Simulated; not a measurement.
# Li: further runs on a relaxed guess

This session takes a relaxed cell of Li and sets out to see whether it has a gap, which orbitals make up the states near it and how charge is shared, tighten the relaxation, test it by its phonons and repeat the electronic structure at other levels of theory.

Program: an electronic-structure code. Level of theory: DFT PBE, scalar-relativistic, plane waves, PAW, unless a step names another level. These are calculated values, not measurements.

1 further run of the same task is left out (it didn't finish).

### 1 The structure to begin with

Symmetry: I4/mmm, No. 139, tetragonal system. The conventional cell has a = 3.074 Å, b = 3.074 Å, c = 4.280 Å, α = 90.00°, β = 90.00°, γ = 90.00°. Li (site symmetry 4/mmm) is surrounded by 12 Li at 3.05 to 3.07 Å.

Coordinates:

```cif
data_structure
_symmetry_space_group_name_H-M 'I4/mmm'
_symmetry_Int_Tables_number 139
_cell_length_a 3.0741
_cell_length_b 3.0741
_cell_length_c 4.2800
_cell_angle_alpha 90.000
_cell_angle_beta 90.000
_cell_angle_gamma 90.000
_cell_volume 40.45
loop_
_atom_site_label
_atom_site_type_symbol
_atom_site_symmetry_multiplicity
_atom_site_Wyckoff_symbol
_atom_site_fract_x
_atom_site_fract_y
_atom_site_fract_z
_atom_site_occupancy
Li1 Li 2 a 0.00000 0.00000 0.00000 1
```

It is the end of an earlier relaxation with the same method, from a generated guess; it is a trial structure. At a tolerance of 0.05 Å it has space group I4/mmm (No. 139); it has 20.22 Å³/atom, an uncorrected energy of -0.00 eV/atom over the standard state.

### 2 Electronic structure at the relaxed geometry

The input, input.yaml:

```yaml
crystal:
  lattice:
    - [-1.5370290888, 1.5370290888, 2.1400030556]
    - [1.5370290888, -1.5370290888, 2.1400030556]
    - [1.5370290888, 1.5370290888, -2.1400030556]
  atoms:
    - { symbol: Li, position: [0.0, 0.0, 0.0] }
basis:
  ecutwfc: 420
kpoints:
  mp_grid: { grid: [24, 24, 24] }
  band_path:
    path:
      - [[0.0, 0.0, 0.0], [0.0, 0.0, 0.5], [0.25, 0.25, 0.25], [0.0, 0.5, 0.0], [0.0, 0.0, 0.0], [0.5, 0.5, -0.5], [0.37896605, 0.62103395, -0.37896605]]
      - [[-0.37896605, 0.37896605, 0.37896605], [0.0, 0.0, 0.0]]
      - [[0.0, 0.0, 0.5], [-0.2579321, 0.2579321, 0.5]]
      - [[0.5, 0.5, -0.2579321], [0.5, 0.5, -0.5]]
    npoints: 14
hamiltonian:
  xc: pbe
scf:
  occupations: { method: gaussian, width: 0.1 }
  n_extra_bands: 6
output:
  forces: true
  stress: true
  eigenvalues: true
  populations: true
  dos: { projected: true, de: 0.02, nscf_kmesh: { grid: [29, 29, 29] } }
  bader: true
  write_density: true
  write_potential: true
  elf: true
  volumetric_format: npy
```

On the command line:

```
$ dft run input.yaml --threads 1 --pin off --max-ram 2560MiB --backend cpu --events-out ev --progress --plain --runs-dir out
```

The log of the run:

```text
Warning: RAYON_NUM_THREADS=1 ignored (pool sized by the plan → 1); use --threads N
scf.n_extra_bands = 6 over 2 filled bands (N_el = 3.0): the run solves 8 bands
Engine: dft, aarch64-unknown-linux-gnu
Pseudopotentials: kind: paw
Pseudopotential: Li, paw, valence charge 3, recommended cutoff 420 eV (normal), Li.paw
Functional definition: PBE
  parameter kappa = 0.804
  parameter beta = 0.06672455060314922
  exchange = pbe_x(kappa = kappa, mu = beta*pi^2/3)
  correlation = pbe_c(beta = beta)
Crystal: 1 atoms, lattice volume = 20.223 Å³
Basis set: ecut = 420 eV, 403 PW (Γ), exchange–correlation on 48×48×48 points (8 copies of the dense FFT grid, shifted against one another)
Bands: 8, of which v1, the nominal top of the filled ones, is band 2 counted from 1 (1 counted from 0)
Symmetry: 16 space group operations
Space group: I4/mmm (ITA 139), of the structure as read, at distance tolerance 2.7e-5 Å
k-points: 1063 of 13824
Non-local potential: Li, projectors of the file, l = 0: 3, l = 1: 2, l = 2: 1
PAW form: soft (Blöchl's): semilocal exchange-correlation on the pseudo side does not see the compensation charge
PAW one-centre angular grid: Li, 110 points (default); XC on 64 Gauss nodes
Initial density: superposition of atomic densities (neutral atoms: chi_scale 0, normalization atom), corrected by the library's trained network
Initial wavefunctions: pseudopotential atomic-orbital guess
Functional: x = pbe(κ = 0.804, μ = 0.2195149727645171), c = pbe(β = 0.06672455060314922)
SCF iter   1: F=—  HF=-204.689162 eV  |F-HF|=—  |Δ(HF+E_count)|=         —  Δρ=2.18e-4  dr2=1.02e-5  ethr=1.77e-3  ⟨swp⟩=4.1  Hψ=59547  notcnv=0  defer=358
preconditioner: auto → none  [metal: Δε(μ)=0.005 eV  Ē_g=13.838 eV  σ=0.100 eV  W_gap=0.03  n_scr=0 (ndim 8)  ℏωp=8.3 eV  f_vac=0.000  D(μ)=0.55/eV (n_scr^D=0)]
SCF iter   2: F=—  HF=-204.689161 eV  |F-HF|=—  |Δ(HF+E_count)|=   1.53e-6  Δρ=1.12e-4  dr2=2.72e-6  ethr=3.39e-7  ⟨swp⟩=1.4  Hψ=17505  notcnv=0  defer=420
iter 3 did not close the SCF: its close was put off for the readings that it lacked (scf_convergence_deferred on its scf_iter line)
SCF iter   3: F=-204.689162 eV  HF=-204.689162 eV  |F-HF|=3.60e-9  |Δ(HF+E_count)|=   1.69e-6  Δρ=5.26e-6  dr2=3.37e-9  ethr=9.07e-8  ⟨swp⟩=2.0  Hψ=8178  notcnv=0  defer=420
iter 4 did not close the SCF: its close was put off for the readings that it lacked (scf_convergence_deferred on its scf_iter line)
SCF iter   4: F=-204.689162 eV  HF=-204.689162 eV  |F-HF|=5.17e-11  |Δ(HF+E_count)|=   2.57e-9  Δρ=7.92e-7  dr2=9.71e-11  ethr=1.12e-10  ⟨swp⟩=2.1  Hψ=8298  notcnv=0  defer=420
iter 5 did not close the SCF: its close was put off for the readings that it lacked (scf_convergence_deferred on its scf_iter line)
SCF iter   5: F=-204.689162 eV  HF=-204.689162 eV  |F-HF|=4.55e-13  |Δ(HF+E_count)|=  3.23e-11  Δρ=7.92e-8  dr2=1.09e-12  ethr=3.24e-12  ⟨swp⟩=2.5  Hψ=8282  notcnv=0  defer=420
SCF iter   6: F=-204.689162 eV  HF=-204.689162 eV  |F-HF|=0.00e0  |Δ(HF+E_count)|=  3.98e-13  Δρ=1.13e-8  dr2=1.75e-14  ethr=1.00e-12  ⟨swp⟩=4.9  Hψ=34846  notcnv=0
SCF 1 converged in 6 iterations: F = -204.689162 eV  dr2 = 1.75e-14
NSCF: frozen V_eff on 130 k-points
NSCF: frozen V_eff on 1800 k-points
SCF converged after 6 iterations
Free energy (F): -204.689162 eV
Harris-Foulkes:  -204.689162 eV  (|F-HF|=0.00e0)
Internal energy: -204.686413 eV  (E = F + TS)
E sigma→0 (E₀):  -204.687788 eV
Entropy (-TS):   -0.002750 eV (-2.750 meV/atom)
Fermi energy:    1.033889 eV
--- Per-component energies (eV) ---
  E_band       = -91.284904
  E_kinetic    = 21.211996
  E_local      = -132.101206  (includes V_loc(G=0)·N_el)
  E_nonlocal   = -33.243729
  E_hartree    = 39.224448
  E_xc         = -10.071500
  E_vxc        = -12.964787  (∫ρ·V_xc dr)
  E_paw        = -21.011775  (= ΣΔE_a)
  E_vpaw       = -12.636080  (= ΣTr[D̂ρ^β])
  E_aug_tail   = 0.000004  (compensation charges beyond the density's cutoff)
  E_ewald      = -68.694652
  E_smearing   = -0.002750  (= −TS)
  E_closure    = 0.000000  (closes the sum)
  Σ components = -204.689162   (vs F -204.689162, Δ=0.00e0)
--- Forces (eV/Å), atoms counted from 1 ---
  atom   1  Li     0.00000000     0.00000000     0.00000000
  max |Σ_I F_I| component: 1.23e-32 eV/Å
--- Stress (GPa, compression-positive) ---
       -0.013014       0.000000       0.000000
        0.000000      -0.013014       0.000000
       -0.000000       0.000000       0.002539
  P = ⅓ Tr σ = -0.0078 GPa (-0.078 kbar)
--- Band table (eV; the first three rows and the last of 1063) ---
  k-point 0: bands = ["-45.4797", "-2.5462", "15.3932", "15.4135", "15.4135", "19.2732", "19.2732", "19.3261"]
  k-point 1: bands = ["-45.4793", "-2.5051", "15.0752", "15.1041", "15.4117", "18.3703", "19.6754", "19.7118"]
  k-point 2: bands = ["-45.4781", "-2.3817", "14.3656", "14.4080", "15.4028", "17.2454", "20.6298", "20.6331"]
  k-point 1062: bands = ["-45.4550", "2.6997", "5.8755", "9.3305", "9.3305", "11.5278", "16.3064", "30.8072"]
--- Löwdin populations: 1 site ---
  site symbol       q [e]
     0     Li      2.9055
  spilling = 0.031486 (of n_electrons = 3.000000)
--- Bader charges: 1 site ---
  site symbol  charge [e]  shift [e] shared [e]
     0     Li      0.7910     0.0005     0.0000
  maxima off the nuclei: 2, with 0.7910 electrons
  on the straight line to a nucleus their density falls by 4.9e-2 of itself; PAW files or a low cutoff
  can make one that falls by little (a run on other files and one at a higher cutoff tell): if they did, read the shared
  charge, to which what the maxima have on the atom's side is counted
  estimated error of the sums over rays = 3.6e-4 e
```

It took 47 s on 1 thread of Arm Neoverse V1, shared host; peak memory 0.48 GiB.

Per atom:

```tsv
atom	Löwdin electrons
Li1	2.91
```

bands.tsv at the labelled points (eV, zero at the Fermi level; the bands nearest the Fermi level):

```tsv
point	band 2	band 3	band 4
Γ	-3.58	14.36	14.38
X	1.46	4.63	8.48
P	3.47	3.47	4.34
N	-0.02	2.91	12.52
Γ	-3.58	14.36	14.38
M	1.67	4.84	8.30
S	2.58	3.16	6.46
S0	2.58	3.16	6.46
Γ	-3.58	14.36	14.38
X	1.46	4.63	8.48
R	3.49	3.54	4.42
G	3.49	3.54	4.42
M	1.67	4.84	8.30
```

States per cell in windows of 1 eV, from dos.tsv and pdos.tsv (zero at the Fermi level):

| from | to | total | Li 2s |
| --- | --- | --- | --- |
| -8 | -7 | 0.00 | 0.00 |
| -7 | -6 | 0.00 | 0.00 |
| -6 | -5 | 0.00 | 0.00 |
| -5 | -4 | 0.00 | 0.00 |
| -4 | -3 | 0.06 | 0.06 |
| -3 | -2 | 0.22 | 0.21 |
| -2 | -1 | 0.31 | 0.29 |
| -1 | 0 | 0.41 | 0.33 |
| 0 | 1 | 0.47 | 0.24 |
| 1 | 2 | 0.37 | 0.09 |
| 2 | 3 | 0.17 | 0.02 |
| 3 | 4 | 0.58 | 0.22 |
| 4 | 5 | 0.45 | 0.06 |
| 5 | 6 | 0.40 | 0.03 |

A further 2 or so states lie below the table's range.

Axes a, b and c in the maps are those of this run's conventional cell (a, b, c = 3.074, 3.074, 4.280 Å).

Density in a lattice plane of the grid's cell (edges 3.07 and 4.28 Å, at 0.000 of the third edge), which holds Li.

Values in e/Å³, 12 rows by 8 columns:
```
3.39 0.84 0.06 0.05 0.05 0.05 0.06 0.83
0.18 0.08 0.05 0.05 0.05 0.05 0.05 0.08
0.05 0.05 0.05 0.05 0.05 0.05 0.05 0.05
0.05 0.05 0.05 0.05 0.05 0.05 0.05 0.05
0.05 0.05 0.05 0.05 0.05 0.05 0.05 0.05
0.05 0.05 0.05 0.05 0.05 0.05 0.05 0.05
0.05 0.05 0.05 0.05 0.05 0.05 0.05 0.05
0.05 0.05 0.05 0.05 0.05 0.05 0.05 0.05
0.05 0.05 0.05 0.05 0.05 0.05 0.05 0.05
0.18 0.08 0.05 0.05 0.05 0.05 0.05 0.08
3.39 0.83 0.06 0.05 0.05 0.05 0.06 0.84
9.47 2.74 0.08 0.05 0.05 0.05 0.08 2.74
```
Columns run along the first of these edges and rows up along the second, over one cell in 8 and 12 even steps from the bottom left corner. Atoms in the plane (fractional): Li at (0.00, 0.00).

ELF in the same plane.

Ten even steps from '0' (0.03) to '9' (1.00):
```
998300134543100389
763100135553100136
110001345554310001
000013456665431000
112234566666543221
444555666666655544
666666666566666666
666666655555666666
666666655555666666
666666655555666666
666666655555666666
666666655555666666
666666666566666666
444555666666655544
112234566666543221
000013456665431000
110001345554310001
763100135553100136
998300134543100389
999410024542001499
```
Columns run along the first of these edges and rows up along the second, over one cell in 18 and 20 even steps from the bottom left corner. Atoms in the plane (fractional): Li at (0.00, 0.00).

Both are smooth fields of the valence electrons: close to the nuclei they are not physical.

The highest ELF values outside the cores: 0.70 between the atoms, 2.1 Å from Li.

(Part 1 of 3 ends here.)
